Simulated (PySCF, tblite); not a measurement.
# CH₁₀GeO₂Si₂: geometry, infrared bands and NMR shifts

What infrared bands and NMR shifts should CH₁₀GeO₂Si₂ (`[SiH3]OCO[SiH2][GeH3]`) show?

Computed with tblite 0.8.0 and PySCF 2.14.0, with density-fitted response routines of our own, on a single molecule in the gas phase. Atoms are numbered from 0 throughout.

### 1 The starting structure

16 atoms, charge 0, multiplicity 1; geometry from: force field or distance geometry start.

Bonds of the start (Å): Si0–O1 1.73, O1–C2 1.43, C2–O3 1.40, O3–Si4 1.74, Si4–Ge5 2.31, Si0–H6 1.48, Si0–H7 1.47, Si0–H8 1.47, C2–H9 1.12, C2–H10 1.11, Si4–H11 1.47, Si4–H12 1.47, Ge5–H13 1.56, Ge5–H14 1.56, Ge5–H15 1.54.

### 2 Geometry optimisation with GFN2-xTB

Job settings and geometry (Å):

```
{"job": {"kind": "relax", "xc": "GFN2-xTB", "basis": "xTB"}, "charge": 0, "multiplicity": 1}
Si    -3.174400     0.245500     0.164600
O     -1.947700    -0.361700    -0.886400
C     -0.730800    -0.465500    -0.149300
O      0.251600    -0.952000    -1.026300
Si     1.755400    -1.067300    -0.155200
Ge     2.728900     1.028000    -0.036300
H     -4.441600     0.352200    -0.590500
H     -3.370600    -0.656800     1.309400
H     -2.804300     1.581100     0.656700
H     -0.878500    -1.167200     0.709800
H     -0.446900     0.549200     0.215400
H      2.656800    -1.970700    -0.889400
H      1.544400    -1.598600     1.203000
H      4.101400     0.916300     0.692500
H      1.798500     1.993100     0.755900
H      2.950100     1.583300    -1.452500
```

On the command line:

```console
$ OMP_NUM_THREADS=1 python probes_run.py task.json out
```

One launch serves the whole session: the jobs run in the order shown.

Output:

```text
step      E/eV     max force
  0    -566.81129    2.702
  1    -567.07772    1.440
  2    -567.20914    0.704
  3    -567.24736    0.478
  4    -567.31430    0.617
  5    -567.33755    0.538
  6    -567.38996    0.567
  7    -567.41720    0.454
  8    -567.45172    0.376
  9    -567.47381    0.302
 10    -567.49180    0.278
 11    -567.50444    0.322
 12    -567.51626    0.313
 13    -567.52709    0.259
 14    -567.53829    0.293
 15    -567.54999    0.234
 16    -567.56032    0.251
 17    -567.56900    0.235
 18    -567.57674    0.222
 19    -567.58611    0.248
 20    -567.60146    0.392
 21    -567.62411    0.465
 22    -567.64630    0.384
 23    -567.65905    0.244
 24    -567.66632    0.191
 25    -567.67163    0.171
 26    -567.67666    0.198
 27    -567.68195    0.172
 28    -567.68718    0.230
 29    -567.69215    0.243
 30    -567.69641    0.179
 31    -567.70098    0.189
 32    -567.70397    0.156
 33    -567.70555    0.111
 34    -567.70637    0.080
 35    -567.70697    0.079
 36    -567.70756    0.080
 37    -567.70813    0.058
 38    -567.70858    0.045
 39    -567.70893    0.052
 40    -567.70926    0.040
 41    -567.70959    0.048
 42    -567.70992    0.046
 43    -567.71025    0.049
 44    -567.71066    0.052
 45    -567.71119    0.056
 46    -567.71163    0.045
 47    -567.71185    0.027
 48    -567.71195    0.024
 49    -567.71205    0.028
 50    -567.71218    0.033
 51    -567.71232    0.034
 52    -567.71243    0.023
 53    -567.71248    0.016
 54    -567.71252    0.012
 55    -567.71255    0.014
 56    -567.71257    0.013
 57    -567.71259    0.015
 58    -567.71261    0.017
 59    -567.71266    0.021
 60    -567.71272    0.026
 61    -567.71278    0.021
 62    -567.71282    0.013
 63    -567.71285    0.013
 64    -567.71289    0.023
 65    -567.71297    0.037
 66    -567.71309    0.041
 67    -567.71322    0.029
 68    -567.71332    0.023
 69    -567.71337    0.019
 70    -567.71342    0.024
 71    -567.71348    0.023
 72    -567.71356    0.029
 73    -567.71365    0.032
 74    -567.71377    0.029
 75    -567.71389    0.035
 76    -567.71398    0.024
 77    -567.71403    0.016
 78    -567.71407    0.016
 79    -567.71413    0.028
 80    -567.71421    0.033
 81    -567.71428    0.020
 82    -567.71433    0.016
 83    -567.71437    0.015
 84    -567.71442    0.027
 85    -567.71449    0.036
 86    -567.71459    0.032
 87    -567.71469    0.026
 88    -567.71478    0.027
 89    -567.71489    0.029
 90    -567.71504    0.039
 91    -567.71519    0.034
 92    -567.71529    0.022
 93    -567.71535    0.017
 94    -567.71540    0.022
 95    -567.71545    0.025
 96    -567.71553    0.024
 97    -567.71565    0.026
 98    -567.71576    0.025
 99    -567.71587    0.026
100    -567.71600    0.026
101    -567.71615    0.025
102    -567.71640    0.038
103    -567.71660    0.069
104    -567.71741    0.068
105    -567.71822    0.091
106    -567.71968    0.068
107    -567.72056    0.079
108    -567.72108    0.071
109    -567.72153    0.062
110    -567.72221    0.180
111    -567.72467    0.095
112    -567.72617    0.084
113    -567.72940    0.129
114    -567.73019    0.053
115    -567.73054    0.051
116    -567.73103    0.062
117    -567.73139    0.051
118    -567.73264    0.095
119    -567.73420    0.121
120    -567.73599    0.103
121    -567.73758    0.129
122    -567.73777    0.167
123    -567.73965    0.175
124    -567.74104    0.062
125    -567.74203    0.082
126    -567.74375    0.193
127    -567.74565    0.089
128    -567.74946    0.108
129    -567.74340    0.527
130    -567.75457    0.139
131    -567.75862    0.151
132    -567.75900    0.537
133    -567.76714    0.185
134    -567.77275    0.174
135    -567.77719    0.472
136    -567.78898    0.135
137    -567.79821    0.111
138    -567.80828    0.367
139    -567.81966    0.152
140    -567.82541    0.190
141    -567.82844    0.469
142    -567.83887    0.195
143    -567.84324    0.124
144    -567.84778    0.242
145    -567.85252    0.181
146    -567.85559    0.124
147    -567.85938    0.164
148    -567.86649    0.208
149    -567.86998    0.181
150    -567.87150    0.106
151    -567.87198    0.187
152    -567.87338    0.064
153    -567.87409    0.047
154    -567.87453    0.046
155    -567.87476    0.044
156    -567.87497    0.028
157    -567.87520    0.033
158    -567.87544    0.038
159    -567.87567    0.036
160    -567.87588    0.042
161    -567.87610    0.040
162    -567.87634    0.039
163    -567.87663    0.047
164    -567.87699    0.052
165    -567.87741    0.053
166    -567.87792    0.058
167    -567.87856    0.069
168    -567.87936    0.068
169    -567.88022    0.063
170    -567.88107    0.064
171    -567.88195    0.074
172    -567.88303    0.087
173    -567.88446    0.079
174    -567.88589    0.082
175    -567.88716    0.110
176    -567.88875    0.096
177    -567.89057    0.068
178    -567.89172    0.064
179    -567.89293    0.056
180    -567.89383    0.064
181    -567.89504    0.063
182    -567.89668    0.107
183    -567.89825    0.110
184    -567.89890    0.139
185    -567.90093    0.087
186    -567.90261    0.097
187    -567.90459    0.118
188    -567.90631    0.117
189    -567.90885    0.129
190    -567.91152    0.205
191    -567.91285    0.239
192    -567.91949    0.201
193    -567.92420    0.150
194    -567.93001    0.207
195    -567.93981    0.330
196    -567.92023    0.668
197    -567.94783    0.170
198    -567.94475    0.366
199    -567.95738    0.114
200    -567.96229    0.157
201    -567.96621    0.221
202    -567.97012    0.106
203    -567.97142    0.107
204    -567.97268    0.103
205    -567.97411    0.081
206    -567.97509    0.070
207    -567.97601    0.072
208    -567.97676    0.070
209    -567.97741    0.059
210    -567.97785    0.069
211    -567.97821    0.062
212    -567.97861    0.051
213    -567.97924    0.057
214    -567.98011    0.065
215    -567.98109    0.083
216    -567.98200    0.062
217    -567.98277    0.058
218    -567.98331    0.064
219    -567.98386    0.066
220    -567.98446    0.057
221    -567.98534    0.068
222    -567.98635    0.077
223    -567.98721    0.055
224    -567.98769    0.044
225    -567.98795    0.035
226    -567.98821    0.034
227    -567.98858    0.031
228    -567.98901    0.032
229    -567.98917    0.023
230    -567.98926    0.025
231    -567.98933    0.021
232    -567.98942    0.023
233    -567.98948    0.019
234    -567.98954    0.022
235    -567.98959    0.020
236    -567.98963    0.013
237    -567.98965    0.008
```

Along the way: (not every step is listed)

```csv
step,energy from step 0 (eV),largest force (eV/Å)
0,0.0000,2.7021
1,-0.2664,1.4399
2,-0.3979,0.7038
3,-0.4361,0.4776
4,-0.5030,0.6167
5,-0.5263,0.5384
6,-0.5787,0.5669
7,-0.6059,0.4535
8,-0.6404,0.3764
30,-0.8851,0.1789
52,-0.9011,0.0234
74,-0.9025,0.0288
96,-0.9042,0.0237
118,-0.9213,0.0947
140,-1.0141,0.1900
162,-1.0651,0.0387
184,-1.0876,0.1393
206,-1.1638,0.0704
228,-1.1777,0.0317
232,-1.1781,0.0230
233,-1.1782,0.0191
234,-1.1783,0.0215
235,-1.1783,0.0196
236,-1.1783,0.0130
237,-1.1784,0.0080
```

Close pairs (by a distance rule), those that changed most:

```csv
bond,before (Å),after (Å),change (Å)
O3–Si4,1.742,1.636,-0.106
Si0–O1,1.726,1.635,-0.091
Ge5–H14,1.557,1.503,-0.054
Ge5–H13,1.558,1.511,-0.047
O1–C2,1.427,1.383,-0.043
C2–O3,1.404,1.366,-0.038
Ge5–H15,1.537,1.500,-0.037
Si0–H6,1.479,1.451,-0.028
```

The next job starts from the end point, and lists it.

### 3 Vibrational analysis with GFN2-xTB

Job settings and geometry (Å):

```
{"job": {"kind": "ir", "xc": "GFN2-xTB", "basis": "xTB"}, "charge": 0, "multiplicity": 1}
Si    -2.260111     0.670709    -0.363962
O     -0.802628     0.193733     0.201882
C     -0.592543    -0.637458     1.287419
O      0.454926    -1.488601     1.076356
Si     1.491984    -1.334269    -0.178991
Ge     1.878808     0.921215    -0.581942
H     -1.834348     1.394860    -1.547492
H     -3.077085    -0.515780    -0.636260
H     -2.930527     1.495732     0.645848
H     -1.489845    -1.238422     1.499018
H     -0.377384    -0.014991     2.172361
H      0.924449    -1.993474    -1.362833
H      2.602360    -2.096859     0.377170
H      3.293092     1.270308    -0.984066
H      1.644351     1.830833     0.591238
H      1.066903     1.551407    -1.674464
```

Output:

```text
mode    cm-1     km/mol
  1     -28.5      0.51
  2      51.5      2.78
  3      67.5      0.54
  4      91.1      1.78
  5     133.9      1.85
  6     161.6      2.43
  7     189.6      7.57
  8     236.0      8.39
  9     364.9     45.32
 10     377.1     26.45
 11     422.9     42.84
 12     469.5     10.70
 13     498.2      4.22
 14     604.3     37.48
 15     623.3     44.44
 16     639.7     66.33
 17     705.0    524.73
 18     731.3    163.40
 19     743.5    286.14
 20     776.0    197.62
 21     790.1    278.95
 22     818.9    393.57
 23     834.8    178.04
 24     858.1    168.08
 25     891.3    114.69
 26     902.2    135.11
 27    1079.9     46.23
 28    1111.0    294.46
 29    1153.8    215.61
 30    1258.8      4.32
 31    1374.9     12.45
 32    1501.3      2.35
 33    1898.5    300.66
 34    1982.7    551.04
 35    2015.7    450.63
 36    2181.3    296.67
 37    2223.1    387.80
 38    2246.8    172.17
 39    2295.0    303.15
 40    2366.5    198.97
 41    2834.0     64.15
 42    2885.9     85.63
```

Hardware: 1 thread of Arm Neoverse N1, shared host.

The strongest bands and the atoms that carry them (share of the mass-weighted mode):

```csv
cm⁻¹,km/mol,atoms
705,524.7,"H11 47 %, H12 24 %"
819,393.6,"H7 39 %, H8 37 %, Si0 10 %, H6 10 %"
1898,300.7,"H13 63 %, H14 22 %, H15 15 %"
1983,551.0,"H14 50 %, H13 35 %, H15 14 %"
2016,450.6,"H15 70 %, H14 27 %"
2181,296.7,H11 96 %
2223,387.8,"H8 50 %, H7 45 %"
2295,303.1,H12 97 %
```

### 4 NMR shieldings: PBE0/pcSseg-1

Settings changed since step 3:

```diff
@@ -1,2 +1,2 @@
-{"job": {"kind": "ir", "xc": "GFN2-xTB", "basis": "xTB"}, "charge": 0, "multiplicity": 1}
+{"job": {"kind": "nmr", "xc": "PBE0", "basis": "pcSseg-1"}, "charge": 0, "multiplicity": 1}
 Si    -2.260111     0.670709    -0.363962
```

Method: GIAO PBE0/pcSseg-1 NMR shielding, non-relativistic, gas phase.

Output:

```text
coarse grid: 60504 points
cycle   1  E = -2849.4442657373  dE =  1.340e-02  |g| = 1.190e+00  |ddm| = 3.646e+00
cycle   2  E = -2849.2427706189  dE =  2.015e-01  |g| = 1.544e+00  |ddm| = 1.704e+00
cycle   3  E = -2849.5989353930  dE = -3.562e-01  |g| = 2.029e-01  |ddm| = 1.241e+00
cycle   4  E = -2849.6056556579  dE = -6.720e-03  |g| = 6.013e-02  |ddm| = 1.745e-01
cycle   5  E = -2849.6060151244  dE = -3.595e-04  |g| = 9.168e-03  |ddm| = 4.440e-02
cycle   6  E = -2849.6060276617  dE = -1.254e-05  |g| = 1.688e-03  |ddm| = 1.055e-02
cycle   7  E = -2849.6060282494  dE = -5.877e-07  |g| = 6.287e-04  |ddm| = 2.271e-03
final grid: 124240 points
cycle   8  E = -2849.6061019384  dE = -8.705e-08  |g| = 7.612e-04  |ddm| = 2.600e-03
cycle   9  E = -2849.6061018517  dE =  8.670e-08  |g| = 1.036e-03  |ddm| = 1.435e-03
cycle  10  E = -2849.6061020610  dE = -2.093e-07  |g| = 1.281e-04  |ddm| = 7.929e-04
cycle  11  E = -2849.6061020643  dE = -3.238e-09  |g| = 9.582e-06  |ddm| = 9.372e-05
cycle  12  E = -2849.6061020643  dE = -1.091e-11  |g| = 5.167e-06  |ddm| = 1.674e-05
converged SCF energy = -2849.6061020643

GIAO shielding tensors (ppm)
atom      isotropic    diamagn.    paramagn.     s11        s22        s33       span
  0 Si     387.324     881.055    -493.731    340.862    360.005    461.107    120.245
  1 O      280.954     404.986    -124.032    218.606    284.337    339.918    121.312
  2 C       97.506     238.163    -140.658     74.433     97.897    120.187     45.754
  3 O      290.501     396.415    -105.914    235.039    246.364    390.101    155.063
  4 Si     381.205     879.248    -498.043    328.707    364.000    450.907    122.200
  5 Ge    1703.781    2759.271   -1055.490   1676.304   1695.586   1739.451     63.147
  6 H       26.707      30.737      -4.030     22.411     26.688     31.023      8.612
  7 H       26.830      29.690      -2.860     23.199     25.312     31.979      8.780
  8 H       26.892      29.289      -2.397     23.248     24.853     32.577      9.329
  9 H       26.508      28.721      -2.212     20.893     27.301     31.331     10.438
 10 H       26.132      29.217      -3.085     21.866     25.624     30.906      9.041
 11 H       26.374      29.120      -2.746     22.713     24.544     31.865      9.152
 12 H       26.491      28.229      -1.739     22.672     25.011     31.789      9.117
 13 H       28.653      29.585      -0.932     21.840     22.553     41.565     19.724
 14 H       28.406      31.267      -2.861     21.751     24.316     39.151     17.400
 15 H       28.450      31.693      -3.243     21.396     24.535     39.418     18.023
```

Run time: 61 s. Hardware: 1 thread of Arm Neoverse N1, shared host; peak memory 0.79 GiB.

Shifts follow as δ = σ(reference) − σ, with reference shieldings (ppm) from runs at the same level and on the same kind of geometry: 1H TMS 31.72, 13C TMS 186.9, 29Si TMS 349.2, 17O H2O 336.1, 73Ge GeMe4 1331. The references are single molecules in the gas phase, so shifts against H2O, NH3, PH3, H3PO4 or CFCl3 are not on the usual liquid scales and can be off by tens of ppm. Atoms listed in one row are averaged.

```csv
atoms,environment,σ (ppm),δ (ppm)
C2,sp3 carbon bearing two oxygens,97.5,89.4
"H9, H10",hydrogen on an sp3 carbon bearing two oxygens,26.32,5.40
"H11, H12","hydrogen on a silicon bonded to Ge, O",26.43,5.28
"H6, H7, H8",hydrogen on a silicon bonded to O,26.81,4.91
"H13, H14, H15",hydrogen on a germanium bonded to Si,28.50,3.21
Si4,"silicon bonded to Ge, O, 2 H",381.2,-32.0
Si0,"silicon bonded to O, 3 H",387.3,-38.2
O1,"oxygen bonded to C, Si",281.0,55.1
O3,"oxygen bonded to C, Si",290.5,45.6
Ge5,"germanium bonded to Si, 3 H",1704,-373
```

Charges from the same density, by scheme (e):

```csv
atoms,Mulliken,IAO,Hirshfeld,ESP fit
Si0,0.70,0.86,0.40,0.54
O1,-0.69,-0.64,-0.19,-0.35
C2,0.38,0.15,0.08,0.30
O3,-0.62,-0.63,-0.23,-0.45
Si4,0.77,0.75,0.31,0.56
Ge5,-0.22,0.15,0.17,0.00
```

Mayer bond orders: Si0–O1 0.88, O1–C2 0.89, C2–O3 0.96, O3–Si4 0.91, Si4–Ge5 0.88.

### 5 What came out

| quantity | value |
| --- | --- |
| strongest single infrared mode (GFN2-xTB) | 1983 cm⁻¹, 551 km/mol |
| zero-point energy (GFN2-xTB) | 62.0 kcal/mol |
| 13C shifts against TMS (PBE0/pcSseg-1) | 89.4 ppm |
| 1H shifts against TMS (PBE0/pcSseg-1, means over atoms taken as alike) | 5.40, 5.28, 4.91, 3.21 ppm |
| 29Si shifts against TMS (PBE0/pcSseg-1) | -32.0, -38.2 ppm |
| 17O shifts against H2O (PBE0/pcSseg-1) | 55.1, 45.6 ppm |
| 73Ge shifts against GeMe4 (PBE0/pcSseg-1) | -373 ppm |

What this shows: Relaxing lowered the energy by 1.178 eV in 237 steps; the close pair that moved most is O3–Si4, from 1.742 to 1.636 Å. The lowest mode is imaginary (28i cm⁻¹), so the xTB geometry is not a minimum. The strongest single mode, at 1983 cm⁻¹, moves mainly H14 and H13. GFN2-xTB is a fitted tight-binding method: band positions and strengths are rough. Its intensities can rank the bands wrongly. The most deshielded hydrogen is H9, H10 (mean) (hydrogen on an sp3 carbon bearing two oxygens), at 5.40 ppm: its carbon carries O, hence the downfield position. At PBE0/pcSseg-1: The largest span, 155 ppm, is at O3, where the paramagnetic term is -106 ppm. Spin-orbit coupling is left out, which matters for shieldings and couplings at and beside the heavy atoms.
